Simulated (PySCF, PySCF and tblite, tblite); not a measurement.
**C₅H₆OS: a path driven as rotation about a bond, and NMR exchange**

Aim: the barrier and rate of rotation about a bond in C₅H₆OS (`Cc1coc(S)c1`), and what it does to NMR lines.

Computed with tblite 0.8.0 (tight binding) and PySCF 2.14.0 (DFT, with response routines of our own); each step states its level. Atoms count from 0 throughout.

### Step 1. The molecule as given

13 atoms, charge 0, multiplicity 1; geometry from: force field or distance geometry start.

Bonds of the start (Å): C0–C1 1.47, C0–H7 1.09, C0–H8 1.10, C0–H9 1.10, C1–C2 1.37, C1–C6 1.43, C2–H10 1.09, C2–O3 1.35, C4–C6 1.37, C4–S5 1.74, C6–H12 1.08, O3–C4 1.37, S5–H11 1.34.

### Step 2. GFN2-xTB relaxation, start minimum

What the job is given:

```
{"job": {"xc": "GFN2-xTB", "basis": "xTB", "kind": "relax"}, "charge": 0, "multiplicity": 1}
C     -1.956800    -0.510500     0.233200
C     -0.625900     0.090700     0.041500
C     -0.299900     1.419000    -0.072700
O      1.026800     1.602300    -0.232200
C      1.605500     0.358700    -0.184100
S      3.321500     0.147700    -0.351300
C      0.626800    -0.593800    -0.026100
H     -1.990400    -1.527400    -0.146300
H     -2.223300    -0.534800     1.297500
H     -2.730500     0.072800    -0.292000
H     -0.899500     2.328900    -0.083400
H      3.360500    -1.190300    -0.253100
H      0.780800    -1.662900     0.051200
```

Command:

```sh
> OMP_NUM_THREADS=1 python ens_run.py task.json out
```

One launch serves the whole session.

The log of the run:

```text
step      E/eV     max force
  0    -573.05028    1.416
  1    -573.09748    0.409
  2    -573.10568    0.317
  3    -573.11611    0.249
  4    -573.12151    0.220
  5    -573.12412    0.194
  6    -573.12717    0.178
  7    -573.12881    0.113
  8    -573.12952    0.059
  9    -573.12978    0.039
 10    -573.12993    0.028
 11    -573.13004    0.027
 12    -573.13013    0.025
 13    -573.13022    0.026
 14    -573.13032    0.025
 15    -573.13039    0.019
 16    -573.13046    0.028
 17    -573.13055    0.031
 18    -573.13066    0.038
 19    -573.13078    0.035
 20    -573.13087    0.030
 21    -573.13095    0.034
 22    -573.13103    0.031
 23    -573.13110    0.022
 24    -573.13116    0.016
 25    -573.13119    0.017
 26    -573.13122    0.020
 27    -573.13126    0.022
 28    -573.13131    0.024
 29    -573.13138    0.026
 30    -573.13147    0.029
 31    -573.13157    0.027
 32    -573.13169    0.028
 33    -573.13181    0.024
 34    -573.13192    0.032
 35    -573.13203    0.037
 36    -573.13219    0.040
 37    -573.13246    0.058
 38    -573.13287    0.070
 39    -573.13338    0.064
 40    -573.13389    0.059
 41    -573.13436    0.065
 42    -573.13461    0.094
 43    -573.13358    0.198
 44    -573.13540    0.068
 45    -573.13576    0.064
 46    -573.13485    0.206
 47    -573.13657    0.043
 48    -573.13686    0.042
 49    -573.13713    0.107
 50    -573.13751    0.042
 51    -573.13775    0.038
 52    -573.13871    0.038
 53    -573.13892    0.037
 54    -573.13920    0.034
 55    -573.13935    0.037
 56    -573.13949    0.033
 57    -573.13960    0.048
 58    -573.13975    0.033
 59    -573.13989    0.029
 60    -573.13996    0.015
 61    -573.13999    0.015
 62    -573.14002    0.010
 63    -573.14005    0.013
 64    -573.14008    0.013
 65    -573.14011    0.015
 66    -573.14015    0.014
 67    -573.14019    0.015
 68    -573.14022    0.013
 69    -573.14025    0.016
 70    -573.14028    0.014
 71    -573.14031    0.012
 72    -573.14033    0.007
 73    -573.14034    0.006
 74    -573.14035    0.006
 75    -573.14035    0.005
 76    -573.14036    0.005
 77    -573.14036    0.005
 78    -573.14037    0.005
 79    -573.14037    0.006
 80    -573.14038    0.006
 81    -573.14039    0.008
 82    -573.14040    0.008
 83    -573.14040    0.006
 84    -573.14041    0.006
 85    -573.14042    0.007
 86    -573.14042    0.007
 87    -573.14043    0.008
 88    -573.14044    0.006
 89    -573.14045    0.006
 90    -573.14046    0.005
 91    -573.14047    0.004
 92    -573.14047    0.004
 93    -573.14047    0.002
```

Gain 0.090 eV; displacement 0.26 Å root mean square.

### Step 3. Relaxed scan, rotation

What the job is given:

```
{"job": {"xc": "GFN2-xTB", "basis": "xTB", "coordinate": [["t", [3, 4, 5, 11], 0.5], ["t", [6, 4, 5, 11], 0.5]], "kind": "drive"}, "charge": 0, "multiplicity": 1}
C     -1.965066    -0.496575     0.253575
C     -0.615339     0.090683     0.038111
C     -0.296227     1.391458    -0.205394
O      1.040331     1.543913    -0.347976
C      1.581682     0.326466    -0.194208
S      3.324622     0.203796    -0.328189
C      0.622153    -0.612523     0.045796
H     -2.170544    -1.258141    -0.497237
H     -2.021143    -0.967702     1.233823
H     -2.726216     0.276081     0.189564
H     -0.897364     2.272976    -0.298765
H      3.348514    -1.109366    -0.113541
H      0.770209    -1.660579     0.206713
```

The log of the run:

```text
point  coordinate     E/eV
  0    -75.100     -573.13336
  1    -60.200     -573.11770
  2    -45.200     -573.09702
  3    -30.100     -573.07799
  4    -15.000     -573.06682
  5      0.100     -573.06601
  6     15.200     -573.07768
  7     30.200     -573.09746
  8     45.200     -573.12137
  9     60.200     -573.14425
 10     75.100     -573.16145
 11     90.000     -573.16785
```

Hardware: 1 thread of Intel Xeon Platinum 8488C, shared host.

The highest point is number 5, 1.6 kcal/mol above the first.

### Step 4. Nudged elastic band, leg 1

Changed since step 3:

```diff
@@ -1,2 +1,2 @@
-{"job": {"xc": "GFN2-xTB", "basis": "xTB", "coordinate": [["t", [3, 4, 5, 11], 0.5], ["t", [6, 4, 5, 11], 0.5]], "kind": "drive"}, "charge": 0, "multiplicity": 1}
+{"job": {"xc": "GFN2-xTB", "basis": "xTB", "kind": "neb"}, "charge": 0, "multiplicity": 1}
 C     -1.965066    -0.496575     0.253575
```

The log of the run:

```text
image   E - E0 / eV
  0       0.0000
  1       0.0291
  2       0.0709
  3       0.0693
  4       0.0271
  5      -0.0157
  6      -0.0287
```

The highest point is number 2, 1.6 kcal/mol above the first.

### Step 5. Saddle search, leg 1

What the job is given:

```
{"job": {"xc": "GFN2-xTB", "basis": "xTB", "kind": "saddle"}, "charge": 0, "multiplicity": 1}
C     -2.002310    -0.477134     0.236883
C     -0.629425     0.070794     0.065853
C     -0.255407     1.338671    -0.273064
O      1.084168     1.453319    -0.320563
C      1.585884     0.245345    -0.004386
S      3.334191     0.076750     0.107898
C      0.584536    -0.642628     0.254432
H     -2.206560    -1.233563    -0.521705
H     -2.091492    -0.948687     1.213616
H     -2.743639     0.312012     0.155225
H     -0.826878     2.215037    -0.502818
H      3.471408    -0.739140    -0.939534
H      0.695523    -1.670776     0.528163
```

The log of the run:

```text
step      E/eV     max force
  0    -573.06952   0.0645
  1    -573.06756   0.1267
  2    -573.06946   0.0289
  3    -573.06683   0.0800
  4    -573.06895   0.0304
  5    -573.06845   0.0260
  6    -573.06769   0.0281
  7    -573.06704   0.0417
  8    -573.06654   0.0501
  9    -573.06619   0.0564
 10    -573.06601   0.0591
 11    -573.06612   0.0161
 12    -573.06611   0.0077
 13    -573.06611   0.0000
lowest wavenumbers (cm-1): -168.3 79.7 149.1 202.4 302.9 345.9
```

Hardware: 1 thread of Intel Xeon Platinum 8488C, shared host.

Point group C1; 1 imaginary mode, 168i cm⁻¹, carried by H11. Steps downhill from it reached both ends.

### Step 6. DFT refinement, start: PBE0-D3(BJ)/def2-SVP

What the job is given:

```
{"job": {"xc": "PBE0", "basis": "def2-SVP", "kind": "refine"}, "charge": 0, "multiplicity": 1}
C     -1.965066    -0.496575     0.253575
C     -0.615339     0.090683     0.038111
C     -0.296227     1.391458    -0.205394
O      1.040331     1.543913    -0.347976
C      1.581682     0.326466    -0.194208
S      3.324622     0.203796    -0.328189
C      0.622153    -0.612523     0.045796
H     -2.170544    -1.258141    -0.497237
H     -2.021143    -0.967702     1.233823
H     -2.726216     0.276081     0.189564
H     -0.897364     2.272976    -0.298765
H      3.348514    -1.109366    -0.113541
H      0.770209    -1.660579     0.206713
```

The log of the run:

```text
step      E/eV     max force
  0    -18143.79066   0.7233
  1    -18143.83158   0.2865
  2    -18143.83383   0.0371
  3    -18143.83390   0.0114
```

Run time: 60 s. Hardware: 1 thread of Intel Xeon Platinum 8488C, shared host; peak memory 0.57 GiB.

Relaxing gained 0.043 eV and moved the atoms by 0.04 Å on average (rms).

**DFT refinement, saddle of leg 1: PBE0-D3(BJ)/def2-SVP**

What the job is given:

```
{"job": {"xc": "PBE0", "basis": "def2-SVP", "kind": "refine"}, "charge": 0, "multiplicity": 1}
C     -2.014807    -0.465973     0.231900
C     -0.628671     0.053639     0.085228
C     -0.236246     1.314140    -0.258992
O      1.104007     1.413961    -0.292472
C      1.588956     0.200209     0.031076
S      3.335642     0.001868     0.127747
C      0.574866    -0.675029     0.282198
H     -2.183998    -1.292808    -0.456299
H     -2.174973    -0.833985     1.244088
H     -2.736445     0.319203     0.023851
H     -0.798033     2.195596    -0.496340
H      3.494982    -0.528454    -1.087464
H      0.674720    -1.702365     0.565480
```

The log of the run:

```text
step      E/eV     max force
  0    -18143.85465   0.9237
  1    -18143.88023   0.2755
  2    -18143.87894   0.1616
  3    -18143.86476   0.5140
  4    -18143.87960   0.1184
  5    -18143.88220   0.1918
  6    -18143.88889   0.0666
  7    -18143.89034   0.2226
  8    -18143.89082   0.0677
  9    -18143.89254   0.0761
 10    -18143.89358   0.0516
 11    -18143.89528   0.1510
 12    -18143.89457   0.0480
 13    -18143.89568   0.0421
 14    -18143.89684   0.0377
 15    -18143.89802   0.0776
 16    -18143.89740   0.0399
 17    -18143.89818   0.0616
 18    -18143.89917   0.1143
 19    -18143.89831   0.0554
 20    -18143.89807   0.0422
 21    -18143.89729   0.0383
 22    -18143.89776   0.0422
 23    -18143.89693   0.0333
 24    -18143.89635   0.0387
```

It took 4.5 min on 1 thread of Intel Xeon Platinum 8488C, shared host; peak memory 0.62 GiB.

**What went wrong.** The run ended before it met its thresholds. Numbers from the part that failed are no properties of the molecule.

### Step 7. Shieldings, start: PBE0/pcSseg-1

What the job is given:

```
{"job": {"kind": "nmr", "xc": "PBE0", "basis": "pcSseg-1", "pop": false}, "charge": 0, "multiplicity": 1}
C     -1.965066    -0.496575     0.253575
C     -0.615339     0.090683     0.038111
C     -0.296227     1.391458    -0.205394
O      1.040331     1.543913    -0.347976
C      1.581682     0.326466    -0.194208
S      3.324622     0.203796    -0.328189
C      0.622153    -0.612523     0.045796
H     -2.170544    -1.258141    -0.497237
H     -2.021143    -0.967702     1.233823
H     -2.726216     0.276081     0.189564
H     -0.897364     2.272976    -0.298765
H      3.348514    -1.109366    -0.113541
H      0.770209    -1.660579     0.206713
```

The log of the run:

```text
coarse grid: 11864 points
cycle   1  E = -666.9222981077  dE =  1.331e+00  |g| = 4.808e-01  |ddm| = 3.543e+00
cycle   2  E = -666.8961469160  dE =  2.615e-02  |g| = 6.172e-01  |ddm| = 9.173e-01
cycle   3  E = -666.9742597344  dE = -7.811e-02  |g| = 8.313e-02  |ddm| = 5.001e-01
cycle   4  E = -666.9756518493  dE = -1.392e-03  |g| = 3.368e-02  |ddm| = 1.033e-01
cycle   5  E = -666.9759069255  dE = -2.551e-04  |g| = 1.111e-02  |ddm| = 3.739e-02
cycle   6  E = -666.9759331187  dE = -2.619e-05  |g| = 3.165e-03  |ddm| = 1.180e-02
cycle   7  E = -666.9759352143  dE = -2.096e-06  |g| = 6.554e-04  |ddm| = 2.813e-03
final grid: 111232 points
cycle   8  E = -667.0302501446  dE = -1.981e-05  |g| = 1.222e-02  |ddm| = 3.335e-02
cycle   9  E = -667.0302038695  dE =  4.628e-05  |g| = 1.953e-02  |ddm| = 2.454e-02
cycle  10  E = -667.0302789497  dE = -7.508e-05  |g| = 2.684e-03  |ddm| = 1.645e-02
cycle  11  E = -667.0302806287  dE = -1.679e-06  |g| = 2.647e-04  |ddm| = 2.582e-03
cycle  12  E = -667.0302806408  dE = -1.208e-08  |g| = 1.296e-04  |ddm| = 3.196e-04
cycle  13  E = -667.0302806449  dE = -4.103e-09  |g| = 2.698e-05  |ddm| = 1.374e-04
cycle  14  E = -667.0302806451  dE = -1.719e-10  |g| = 1.025e-05  |ddm| = 3.934e-05
converged SCF energy = -667.0302806451

GIAO shielding tensors (ppm)
atom      isotropic    diamagn.    paramagn.     s11        s22        s33       span
  0 C      174.735     244.014     -69.279    162.906    171.923    189.376     26.470
  1 C       57.086     262.024    -204.938    -24.673     43.028    152.904    177.577
  2 C       43.620     252.369    -208.749    -24.924     58.417     97.368    122.292
  3 O       42.155     398.367    -356.212    -74.042    -31.777    232.284    306.326
  4 C       36.940     260.486    -223.546    -35.132     54.715     91.237    126.369
  5 S      536.991    1053.456    -516.466    304.314    501.458    805.200    500.886
  6 C       72.175     253.590    -181.415     -8.793     87.154    138.164    146.957
  7 H       29.527      28.350       1.177     24.797     27.702     36.080     11.283
  8 H       29.525      28.344       1.181     24.805     27.686     36.085     11.280
  9 H       29.661      28.411       1.250     24.666     28.574     35.743     11.077
 10 H       24.542      32.114      -7.572     21.825     25.587     26.214      4.389
 11 H       27.957      28.864      -0.907     20.685     27.474     35.713     15.028
 12 H       25.612      34.967      -9.355     22.887     25.060     28.888      6.001
```

Wall time 16 s (1 thread of Intel Xeon Platinum 8488C, shared host); peak memory 0.74 GiB.

Key values: HOMO -5.92 eV, LUMO 0.35 eV; dipole 2.08 D.

(Part 1 of 2 ends here.)
